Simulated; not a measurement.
**Ta3W: from a guess to a relaxed structure**

Aim: relax a trial structure of Ta3W and see where it ends.

Computed with an electronic-structure code (DFT PBE, scalar-relativistic, plane waves, PAW, unless a step's input says otherwise).

2 further runs of the same task are left out: 1 that didn't finish, 1 set aside as unsound or not needed.

### 1 The system as given

Symmetry: Cmmm, No. 65, orthorhombic system. Conventional cell: a = 3.451 Å, b = 7.425 Å, c = 6.355 Å, α = 90.00°, β = 90.00°, γ = 90.00°. Ta (site symmetry mmm) is surrounded by 4 Ta at 2.10 Å. Ta (site symmetry m2m) has 5 Ta at 2.10 to 2.38 Å as nearest neighbours. Around W (site symmetry mmm) lie 8 Ta at 3.39 to 3.62 Å and 2 W at 3.45 Å.

As a file:

```
Ta W
1.0
     1.72568   -3.71234    0.00000
     1.72568    3.71234    0.00000
     0.00000    0.00000    6.35462
Ta W
3 1
Cartesian
  1.7257 0.0000 0.0000
  1.7257 -2.5222 0.0000
  1.7257 2.5222 0.0000
  0.0000 0.0000 3.1773
```

Recipe of the guess: random cell by space group and Wyckoff sites (Cmmm, No. 65). Its size is a rough estimate.

### 2 A first look at the guess

File input.yaml:

```yaml
crystal:
  lattice:
    - [1.72567919, -3.71234129, 0.0]
    - [1.72567919, 3.71234129, 0.0]
    - [0.0, 0.0, 6.35461519]
  atoms:
    - { symbol: Ta, position: [0.5, 0.5, 0.0] }
    - { symbol: Ta, position: [0.83970991, 0.16029009, 0.0] }
    - { symbol: Ta, position: [0.16029009, 0.83970991, 0.0] }
    - { symbol: W, position: [0.0, 0.0, 0.5] }
basis:
  ecutwfc: 420
kpoints:
  mp_grid: { grid: [6, 6, 4] }
hamiltonian:
  xc: pbe
scf:
  occupations: { method: gaussian, width: 0.1 }
  lower_state_search: "off"
output:
  forces: true
  stress: true
  eigenvalues: true
```

Started as:

```console
dft run input.yaml --threads 1 --pin off --max-ram 2560MiB --backend cpu --events-out ev --progress --plain --runs-dir out
```

The program printed, shortened:

```text
[...]
SCF converged after 8 iterations
Free energy (F): -40156.638366 eV
[...]
E sigma→0 (E₀):  -40156.624663 eV
Entropy (-TS):   -0.027405 eV (-6.851 meV/atom)
Fermi energy:    15.999868 eV
[...]
--- Forces (eV/Å), atoms counted from 1 ---
  atom   1  Ta    -0.00000000     0.00000000     0.00000000
  atom   2  Ta    -0.00000000     5.21483590     0.00000000
  atom   3  Ta     0.00000000    -5.21483590     0.00000000
  atom   4  W     -0.00000000    -0.00000000     0.00000000
[...]
--- Stress (GPa, compression-positive) ---
      180.051606       0.000000      -0.000000
        0.000000     136.267169       0.000000
       -0.000000       0.000000     -31.725640
  P = ⅓ Tr σ = 94.8644 GPa (948.644 kbar)
--- Band table (eV; the first three rows and the last of 39) ---
[...]
```

Wall time 5.5 s (1 thread of Arm Neoverse V1, shared host); peak memory 0.38 GiB.

From the probe: pressure 94.9 GPa, largest force 5.21 eV/Å, gap on this mesh none (metal). A guess like this is first relaxed loosely on the coarse mesh.

[end of part 1 of 4]
